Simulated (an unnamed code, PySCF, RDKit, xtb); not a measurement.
# Solving CBrCl3, step by step

Only the formula CBrCl3 is given. Aim: find the structure of lowest free energy at 298.15 K, then its properties.

Plan: many cheap relaxations first (GFN2-xTB), then density-functional screening, relaxation at r2SCAN-D4/def2-SVP, vibrations and a final energy. The numbers are computed, not measured.

4 further runs of the same task are left out: 4 set aside as unsound or not needed.

## 1. Possible bonding patterns

All bonding patterns within simple valence rules are listed by program: one Lewis structure each, at most two rings and one unusual centre or charged pair. O–O, O–halogen and N–halogen bonds and N–N–N chains are not drawn. That gives 1 candidate.

```tsv
label	SMILES	spin
c608	ClC(Cl)(Cl)Br	singlet
```

Candidates are built by distance geometry, with a force field where one applies, in up to four conformers (letters a to d). 10 starts with atoms placed at random are added, to find patterns that the rules miss.

## 2. Search with GFN2-xTB

All 11 starts are relaxed the same way. One of them, c116 (atoms placed at random), in full:

File start.xyz:

```xyz
5
c116
C      0.576360    -0.179440     0.497830
Br     0.700760     0.396050    -1.885880
Cl    -0.220830     1.823670    -0.962820
Cl     0.657340    -1.961280     0.126370
Cl    -0.451830     1.595430     0.770180
```

On the command line:

```sh
$ xtb start.xyz --gfn 2 --opt
```

The log of the run, cut to the lines that bear on the results:

```text
* xtb version 6.7.1
[...]
          :  # basis functions                  44          :
[...]
          :  # electrons                        32          :
[...]
          :  Hamiltonian                  GFN2-xTB          :
[...]
          :  net charge                          0          :
          :  unpaired electrons                  0          :
[...]
   *** convergence criteria satisfied after 21 iterations ***
[...]
   *** GEOMETRY OPTIMIZATION CONVERGED AFTER 48 ITERATIONS ***
[...]
   *** convergence criteria satisfied after 3 iterations ***
[...]
         ::                     SUMMARY                     ::
         :::::::::::::::::::::::::::::::::::::::::::::::::::::
         :: total energy             -19.782732003492 Eh    ::
         :: gradient norm              0.000402674626 Eh/a0 ::
         :: HOMO-LUMO gap              1.508546026556 eV    ::
         ::.................................................::
         :: SCC energy               -19.808301797880 Eh    ::
         :: -> isotropic ES            0.017604871196 Eh    ::
         :: -> anisotropic ES         -0.002998050524 Eh    ::
         :: -> anisotropic XC         -0.006427964093 Eh    ::
         :: -> dispersion             -0.005832740879 Eh    ::
         :: repulsion energy           0.025569794389 Eh    ::
         :: add. restraining           0.000000000000 Eh    ::
         :: total charge              -0.000000000000 e     ::
         :::::::::::::::::::::::::::::::::::::::::::::::::::::
[...]
        16        2.0000           -0.4172460             -11.3538 (HOMO)
        17                         -0.3618080              -9.8453 (LUMO)
[...]
     #   Z          covCN         q      C6AA      α(0)
     1   6          2.702     0.132    25.097     8.200
     2  35          1.358    -0.028   185.788    21.977
     3  17          0.860    -0.283   108.139    15.909
     4  17          1.263    -0.036   100.306    15.323
     5  17          2.146     0.215    93.018    14.755
[...]
     #   Z sym  total        # sym  WBO       # sym  WBO       # sym  WBO
 ---------------------------------------------------------------------------
     1   6      3.707 --     5      1.245     4      1.048     2      1.045
                             3      0.369
     2  35      1.286 --     1      1.045
     3  17      0.947 --     5      0.394     1      0.369
     4  17      1.291 --     1      1.048
     5  17      1.821 --     1      1.245     3      0.394
 ---------------------------------------------------------------------------
[...]
molecular dipole:
                 x           y           z       tot (Debye)
 q only:        1.048      -0.686       0.531
   full:       -0.017      -0.274       0.905       2.403
molecular quadrupole (traceless):
[...]
          | TOTAL ENERGY              -19.782732003492 Eh   |
          | GRADIENT NORM               0.000402674626 Eh/α |
          | HOMO-LUMO GAP               1.508546026556 eV   |
           -------------------------------------------------
[...]
```

## 3. What the search left

11 of the 11 relaxations converged; 6 ended on a minimum already found. 5 distinct structures remain:

```tsv
label	start	SMILES after	spin	energy (kcal/mol)	note
c608a	drawn and random	ClC(Cl)(Cl)Br	singlet	0.0	
c649	random	[Br].[Cl][C]([Cl])[Cl] ‡	singlet	28.1	loosely bound
c116	random	[Cl][Cl][C]([Cl])[Br] ‡	singlet	41.4	
c316	random	ClCl.Cl[C]Br	singlet	63.8	fell apart
c085	random	[Br].[Cl][C][Cl][Cl] ‡	singlet	86.2	loosely bound
```

‡ marks the bonded skeleton alone, with all bonds drawn single: no Lewis structure was assigned that passes a check against the bond lengths.

## 4. Second filter: single points

A choice of the minima (the low ones first, few conformers of a pattern, up to a cap) and the lowest that fell apart get a single point at r2SCAN-D4/def2-SVP on the tight-binding geometry, and one at HF/STO-3G for comparison. The lowest singlets are also tried as triplets at the same geometry (label ending in t). The first, c608a:

File input.yaml:

```yaml
basis:
  gaussian: {orbitals: def2-SVP}
crystal:
  periodic: [false, false, false]
  atoms:
    - {symbol: C, position_ang: [0.246917, 0.451938, -0.689849]}
    - {symbol: Br, position_ang: [1.126217, -1.256463, -0.290933]}
    - {symbol: Cl, position_ang: [-1.488411, 0.300016, -0.384060]}
    - {symbol: Cl, position_ang: [0.518692, 0.863379, -2.387869]}
    - {symbol: Cl, position_ang: [0.927430, 1.710922, 0.347698]}
hamiltonian: {xc: r2scan, dispersion: d4}
scf: {lower_state_search: off}
```

On the command line:

```sh
$ dft run input.yaml --threads 1 --pin off --max-ram 2610MiB --events-out events.jsonl --progress --plain --runs-dir runs
```

The log of the run, cut to the lines that bear on the results:

```text
Warning: RAYON_NUM_THREADS=1 ignored (pool sized by the plan → 1); use --threads N
Functional definition: r2SCAN
  name "r2SCAN"
[...]
1088 factors; their error is unknown
[...]
mean field -108626.27461188 eV, -3991.9419624530 hartree, gradient 4.3e-6 eV, S^2 0.000000; 0 other end points of the search recorded, 0 dependent functions left out
reference -108626.27461701 eV, -3991.9419626418 hartree; 46, 46 occupied and 54, 54 virtual orbitals, 1088 factors
Total energy: -108626.32583583 eV, -3991.9438448987 hartree
Checks for a lower state left out: stability, starts, cluster_reference, orbital_swaps, neighbouring_geometries, increment
```

Run time: 3 s. Hardware: 1 thread of Arm Neoverse V2, shared host.

Relative energies in kcal/mol, each column from its lowest structure that stays in one piece:

```tsv
label	SMILES	spin	GFN2-xTB	HF/STO-3G	r2SCAN-D4/def2-SVP
c608a	ClC(Cl)(Cl)Br	singlet	0.0	0.0	0.0
c649	[Br].[Cl][C]([Cl])[Cl] ‡	singlet	28.1	133.4	39.7
c116	[Cl][Cl][C]([Cl])[Br] ‡	singlet	41.4	123.5	49.8
c649t	[Br].[Cl][C]([Cl])[Cl] ‡	triplet	–	–	60.3
c116t	[Cl][Cl][C]([Cl])[Br] ‡	triplet	–	–	77.5
c316	ClCl.Cl[C]Br	singlet	63.8	95.2	87.9
c608at	ClC(Cl)(Cl)Br	triplet	–	–	104.9
c085	[Br].[Cl][C][Cl][Cl] ‡	singlet	86.2	264.9	117.1
```

‡ marks the bonded skeleton alone, with all bonds drawn single: no Lewis structure was assigned that passes a check against the bond lengths.

## 5. Relaxing the best candidates

3 candidates are relaxed at r2SCAN-D4/def2-SVP (chosen among the lowest in one piece). The first, c608a:

Edit input.yaml of step 4 so:

```diff
@@ -1,3 +1 @@
-basis:
-  gaussian: {orbitals: def2-SVP}
 crystal:
@@ -10,3 +8,11 @@
     - {symbol: Cl, position_ang: [0.927430, 1.710922, 0.347698]}
-hamiltonian: {xc: r2scan, dispersion: d4}
-scf: {lower_state_search: off}
+basis:
+  gaussian:
+    orbitals: def2-SVP
+relax:
+  f_tol: 0.003
+hamiltonian:
+  xc: r2scan
+  dispersion: d4
+scf:
+  lower_state_search: off
```

On the command line:

```sh
$ dft run input.yaml --threads 1 --pin off --max-ram 2610MiB --events-out events.jsonl --progress --plain --runs-dir runs
```

The log of the run, cut to the lines that bear on the results:

```text
Warning: RAYON_NUM_THREADS=1 ignored (pool sized by the plan → 1); use --threads N
[...]
Functional definition: r2SCAN
  name "r2SCAN"
[...]
1088 factors; their error is unknown
[...]
mean field -108626.27461185 eV, -3991.9419624522 hartree, gradient 8.7e-7 eV, S^2 0.000000; 0 other end points of the search recorded, 0 dependent functions left out
[...]
reference -108626.27461699 eV, -3991.9419626411 hartree; 46, 46 occupied and 54, 54 virtual orbitals, 1088 factors
relax step   1: F+E_penalty+E_count = -108626.32583067 eV  Δ(F+E_penalty+E_count) = +0.000e0 eV  max|allowed force component| = 2.111e-1 eV/Å  Δτ_max = 0.0000 Å  (15 SCF iters, accepted)
[...]
relax step   3: F+E_penalty+E_count = -108626.32877146 eV  Δ(F+E_penalty+E_count) = -6.605e-4 eV  max|allowed force component| = 3.705e-3 eV/Å  Δτ_max = 0.0036 Å  (20 SCF iters, accepted)
[...]
relax step   4: F+E_penalty+E_count = -108626.32877205 eV  Δ(F+E_penalty+E_count) = -5.864e-7 eV  max|allowed force component| = 1.808e-3 eV/Å  Δτ_max = 0.0003 Å  (12 SCF iters, accepted)
Total energy: -108626.32877720 eV, -3991.9439529919 hartree
Atom 0 at     0.247056     0.451125    -0.689678 Å, force    -0.000491     0.001142    -0.000225 eV/Å
Atom 1 at     1.126822    -1.259817    -0.290454 Å, force     0.000875    -0.001808     0.000400 eV/Å
Atom 2 at    -1.495908     0.297135    -0.381790 Å, force     0.000158     0.000320    -0.000140 eV/Å
Atom 3 at     0.521357     0.864610    -2.395619 Å, force    -0.000236     0.000229     0.000219 eV/Å
Atom 4 at     0.931516     1.716738     0.352528 Å, force    -0.000306     0.000117    -0.000254 eV/Å
Dipole moment:     0.000536    -0.001058     0.000245 e Å
Checks for a lower state left out: stability, starts, cluster_reference, orbital_swaps, neighbouring_geometries, increment
```

Run time: 14 s. Hardware: 1 thread of Arm Neoverse V2, shared host.

Energy change by step (eV): 0.0000, -0.0023, -0.0029, -0.0029.

After the run. Bond lengths: C1–Br2 1.965 Å, C1–Cl3 1.777 Å, C1–Cl4 1.777 Å, C1–Cl5 1.777 Å. Angles: Br2–C1–Cl3 109.2°, Br2–C1–Cl4 109.2°, Br2–C1–Cl5 109.2°, Cl3–C1–Cl4 109.8°, Cl3–C1–Cl5 109.8°, Cl4–C1–Cl5 109.8°.

## 6. After refinement

```tsv
label	spin	r2SCAN-D4/def2-SVP (kcal/mol)	r2SCAN-D4/def2-SVP, relaxed (kcal/mol)	time	note
c608a	singlet	0.0	0.0	14 s	
c649	singlet	39.7	39.2	26 s	
c116	singlet	49.8	47.6	35 s	fell apart ([Cl].[Cl][C]([Cl])[Br] ‡)
```

‡ marks the bonded skeleton alone, with all bonds drawn single: no Lewis structure was assigned that passes a check against the bond lengths.

c608a: Bond lengths: C1–Br2 1.965 Å, C1–Cl3 1.777 Å, C1–Cl4 1.777 Å, C1–Cl5 1.777 Å. Angles: Br2–C1–Cl3 109.2°, Br2–C1–Cl4 109.2°, Br2–C1–Cl5 109.2°, Cl3–C1–Cl4 109.8°, Cl3–C1–Cl5 109.8°, Cl4–C1–Cl5 109.8°.

c649: Bond lengths: C1–Cl3 1.704 Å, C1–Cl4 1.648 Å, Br2–Cl4 2.654 Å, C1–Cl5 1.704 Å. Angles: Cl3–C1–Cl4 119.8°, Cl3–C1–Cl5 117.1°, Cl4–C1–Cl5 119.8°, C1–Cl4–Br2 127.8°.

c116: Bond lengths: C1–Br2 1.866 Å, C1–Cl4 1.704 Å, C1–Cl5 1.643 Å. Angles: Br2–C1–Cl4 117.1°, Br2–C1–Cl5 120.0°, Cl4–C1–Cl5 119.9°.

## 7. Vibrations and thermal terms

The lowest few in one piece go on as finalists (c116 drops out). Harmonic vibrations at r2SCAN-D4/def2-SVP test each finalist and give the zero-point energy and the thermal terms. The first, c608a:

File input.yaml:

```yaml
crystal:
  periodic: [false, false, false]
  atoms:
    - {symbol: C, position_ang: [0.247056, 0.451125, -0.689678]}
    - {symbol: Br, position_ang: [1.126822, -1.259817, -0.290454]}
    - {symbol: Cl, position_ang: [-1.495908, 0.297135, -0.381790]}
    - {symbol: Cl, position_ang: [0.521357, 0.864610, -2.395619]}
    - {symbol: Cl, position_ang: [0.931516, 1.716738, 0.352528]}
basis:
  gaussian:
    orbitals: def2-SVP
hamiltonian:
  xc: r2scan
  dispersion: d4
scf:
  lower_state_search: "off"
phonons: {}
```

On the command line:

```sh
$ dft run input.yaml --threads 1 --pin off --max-ram 2610MiB --events-out events.jsonl --progress --plain --runs-dir runs
```

The log of the run, cut to the lines that bear on the results:

```text
Warning: RAYON_NUM_THREADS=1 ignored (pool sized by the plan → 1); use --threads N
Functional definition: r2SCAN
  name "r2SCAN"
[...]
1088 factors; their error is unknown
[...]
mean field -108626.27759380 eV, -3991.9420720367 hartree, gradient 8.5e-7 eV, S^2 0.000000; 0 other end points of the search recorded, 0 dependent functions left out
[...]
reference -108626.27759895 eV, -3991.9420722260 hartree; 46, 46 occupied and 54, 54 virtual orbitals, 1088 factors
[...]
1088 factors; their error is unknown
mean field -108626.27752696 eV, -3991.9420695803 hartree, gradient 2.4e-6 eV, S^2 0.000000; 0 other end points of the search recorded, 0 dependent functions left out
[...]
reference -108626.27753211 eV, -3991.9420697696 hartree; 46, 46 occupied and 54, 54 virtual orbitals, 1088 factors
[...]
1088 factors; their error is unknown
[...]
reference -108626.27757020 eV, -3991.9420711693 hartree; 46, 46 occupied and 54, 54 virtual orbitals, 1088 factors
Total energy: -108626.32877855 eV, -3991.9439530414 hartree
Atom 0 at     0.247056     0.451125    -0.689678 Å, force    -0.000490     0.001152    -0.000221 eV/Å
Atom 1 at     1.126822    -1.259817    -0.290454 Å, force     0.000876    -0.001818     0.000404 eV/Å
Atom 2 at    -1.495908     0.297135    -0.381790 Å, force     0.000158     0.000318    -0.000138 eV/Å
Atom 3 at     0.521357     0.864610    -2.395619 Å, force    -0.000235     0.000234     0.000216 eV/Å
Atom 4 at     0.931516     1.716738     0.352528 Å, force    -0.000309     0.000114    -0.000260 eV/Å
Dipole moment:     0.000537    -0.001059     0.000245 e Å
Vibrations: 190.69 190.72 245.30 297.04 297.07 422.81 686.23 744.17 744.34 cm⁻¹, zero-point energy 0.236708 eV
Checks for a lower state left out: stability, starts, cluster_reference, orbital_swaps, neighbouring_geometries, increment
```

Run time: 98 s. Hardware: 1 thread of Arm Neoverse V2, shared host.

## 8. Zero-point energy and free-energy terms

At 298.15 K and 1 atm, ideal gas, rigid rotor and harmonic oscillator:

```tsv
label	SMILES	spin	point group	lowest mode (cm⁻¹)	zero-point (kcal/mol)	G − E (kcal/mol)
c608a	ClC(Cl)(Cl)Br	singlet	C3v	191	5.5	-14.0
c649	[Br].[Cl][C]([Cl])[Cl] ‡	singlet	Cs	54	5.4	-16.2
```

‡ marks the bonded skeleton alone, with all bonds drawn single: no Lewis structure was assigned that passes a check against the bond lengths.

## 9. Energies at the top level

Single points at CCSD(T)/def2-SVP + MP2/def2-TZVPP - MP2/def2-SVP on the refined geometries decide the order.

c608a, CCSD(T)/def2-SVP:

Edit input.yaml of step 7 so:

```diff
@@ -9,9 +9,3 @@
 basis:
-  gaussian:
-    orbitals: def2-SVP
-hamiltonian:
-  xc: r2scan
-  dispersion: d4
-scf:
-  lower_state_search: "off"
-phonons: {}
+  gaussian: {orbitals: def2-SVP}
+correlation: {method: ccsd_t, frozen_orbitals: {C: 1, Cl: 5, Br: 9}}
```

On the command line:

```sh
$ dft run input.yaml --threads 1 --pin off --max-ram 2610MiB --events-out events.jsonl --progress --plain --runs-dir runs
```

The log of the run, cut to the lines that bear on the results:

```text
Warning: RAYON_NUM_THREADS=1 ignored (pool sized by the plan → 1); use --threads N
Functional definition: HF
  name "HF"
[...]
939 factors; integrals over basis functions are off by at most 1.2e-3 eV
[...]
mean field -108517.48684031 eV, -3987.9440855870 hartree, gradient 3.8e-6 eV, S^2 0.000000; 0 other end points of the search recorded, 0 dependent functions left out
25 core orbitals not correlated: weight in the atoms' cores, before any rotation towards them, 1.000 or more for the frozen orbitals, at most 0.000 for the correlated occupied ones
reference -108517.48684031 eV, -3987.9440855870 hartree; 21, 21 occupied and 54, 54 virtual orbitals, 939 factors
second order -21.22716342 eV of doubles, -0.00000000 eV of singles
cycle   1  -21.48316013 eV  change   -2.6e-1 eV  update   1.0e-1
[...]
cycle   8  -22.07536545 eV  change    1.1e-5 eV  update   3.7e-5
perturbative correction -0.63169420 eV, -0.0232143335 hartree
Total energy: -108540.19389996 eV, -3988.7785546376 hartree
```

It took 10 s on 1 thread of Arm Neoverse V2, shared host.

## 10. c608a at MP2/def2-TZVPP

Edit input.yaml of step 9 so:

```diff
@@ -9,3 +9,3 @@
 basis:
-  gaussian: {orbitals: def2-SVP}
-correlation: {method: ccsd_t, frozen_orbitals: {C: 1, Cl: 5, Br: 9}}
+  gaussian: {orbitals: def2-TZVPP}
+correlation: {method: mp2, frozen_orbitals: {C: 1, Cl: 5, Br: 9}}
```

On the command line:

```sh
$ dft run input.yaml --threads 1 --pin off --max-ram 2610MiB --events-out events.jsonl --progress --plain --runs-dir runs
```

The log of the run:

```text
Warning: RAYON_NUM_THREADS=1 ignored (pool sized by the plan → 1); use --threads N
Functional definition: HF
  name "HF"
  exchange = exact_x
  correlation = 0
1280 factors; integrals over basis functions are off by at most 4.6e-4 eV
mean field evaluation 1: about -108536.3192 eV, gradient 3.6e1 eV
mean field evaluation 2: about -108536.6489 eV, gradient 3.6e1 eV
mean field evaluation 4: about -108540.3112 eV, gradient 3.7e0 eV
mean field evaluation 8: about -108540.4023 eV, gradient 2.0e-1 eV
mean field -108540.40249470 eV, -3988.7862203531 hartree, gradient 8.0e-6 eV, S^2 0.000000; 0 other end points of the search recorded, 0 dependent functions left out
25 core orbitals not correlated: weight in the atoms' cores, before any rotation towards them, 1.000 or more for the frozen orbitals, at most 0.000 for the correlated occupied ones
reference -108540.40249470 eV, -3988.7862203531 hartree; 21, 21 occupied and 159, 159 virtual orbitals, 1280 factors
second order -27.67711633 eV of doubles, -0.00000000 eV of singles
Total energy: -108568.07961104 eV, -3989.8033356181 hartree
```

Run time: 7.8 s. Hardware: 1 thread of Arm Neoverse V2, shared host.

## 11. c649 at CCSD(T)/def2-SVP

File input.yaml:

```yaml
crystal:
  periodic: [false, false, false]
  atoms:
    - symbol: C
      position_ang: [-0.303718, 0.068762, 0.460774]
    - symbol: Br
      position_ang: [-0.265283, -1.054683, -3.262652]
    - symbol: Cl
      position_ang: [0.917888, -0.757704, 1.313263]
    - symbol: Cl
      position_ang: [-0.060958, 0.489879, -1.114094]
    - symbol: Cl
      position_ang: [-1.890230, -0.047803, 1.070228]
basis:
  gaussian:
    orbitals: def2-SVP
correlation:
  method: ccsd_t
  frozen_orbitals: {C: 1, Cl: 5, Br: 9}
```

On the command line:

```sh
$ dft run input.yaml --threads 1 --pin off --max-ram 2610MiB --events-out events.jsonl --progress --plain --runs-dir runs
```

The log of the run, cut to the lines that bear on the results:

```text
Warning: RAYON_NUM_THREADS=1 ignored (pool sized by the plan → 1); use --threads N
Functional definition: HF
  name "HF"
[...]
939 factors; integrals over basis functions are off by at most 1.0e-3 eV
[...]
mean field -108514.51035874 eV, -3987.8347019066 hartree, gradient 3.1e-6 eV, S^2 0.000000; 0 other end points of the search recorded, 0 dependent functions left out; unrestricted orbitals would lower it
[...]
unrestricted determinant -108516.13554987 eV, -3987.8944265792 hartree, S^2 0.9538
25 core orbitals not correlated: weight in the atoms' cores, before any rotation towards them, 1.000 or more for the frozen orbitals, at most 0.000 for the correlated occupied ones
reference -108514.51035874 eV, -3987.8347019066 hartree; 21, 21 occupied and 54, 54 virtual orbitals, 939 factors
second order -22.16406881 eV of doubles, -0.00000000 eV of singles
cycle   1  -21.85651646 eV  change   -1.4e-2 eV  update   1.8e-1
[...]
cycle  14  -22.75013323 eV  change   -4.6e-5 eV  update   3.4e-5
perturbative correction -0.98170691 eV, -0.0360770635 hartree
WARN: these amplitudes may be one of several solutions (largest doubles amplitude 0.25, level shift 0.52 eV)
Total energy: -108538.24219888 eV, -3988.7068309457 hartree
```

It took 16 s on 1 thread of Arm Neoverse V2, shared host.

For c649 the log finds that unrestricted Hartree-Fock orbitals lie lower, a sign to watch the closed-shell reference there.

## 12. The ranking

Energies in kcal/mol from c608a; G adds the thermal terms to the CCSD(T)/def2-SVP + MP2/def2-TZVPP - MP2/def2-SVP energy. The columns left of the relaxed level are at the tight-binding geometries.

```tsv
label	SMILES	spin	GFN2-xTB	HF/STO-3G	r2SCAN-D4/def2-SVP	r2SCAN-D4/def2-SVP, relaxed	HF/def2-SVP	MP2/def2-SVP	CCSD(T)/def2-SVP + MP2/def2-TZVPP - MP2/def2-SVP	G	share at equilibrium	T1
c608a	ClC(Cl)(Cl)Br	singlet	0.0	0.0	0.0	0.0	0.0	0.0	0.0	0.0	100.0 %	0.008
c649	[Br].[Cl][C]([Cl])[Cl] ‡	singlet	28.1	133.4	39.7	39.2	68.6	47.0	45.2	43.0	< 0.1 %	0.024
```

‡ marks the bonded skeleton alone, with all bonds drawn single: no Lewis structure was assigned that passes a check against the bond lengths.

Lowest found: c608a, `ClC(Cl)(Cl)Br`, a singlet of point group C3v. Bond lengths: C1–Br2 1.965 Å, C1–Cl3 1.777 Å, C1–Cl4 1.777 Å, C1–Cl5 1.777 Å. Angles: Br2–C1–Cl3 109.2°, Br2–C1–Cl4 109.2°, Br2–C1–Cl5 109.2°, Cl3–C1–Cl4 109.8°, Cl3–C1–Cl5 109.8°, Cl4–C1–Cl5 109.8°.

```xyz
5

C     0.2471    0.4511   -0.6897
Br    1.1268   -1.2598   -0.2905
Cl   -1.4959    0.2971   -0.3818
Cl    0.5214    0.8646   -2.3956
Cl    0.9315    1.7167    0.3525
```

(Part 1 of 2 ends here.)
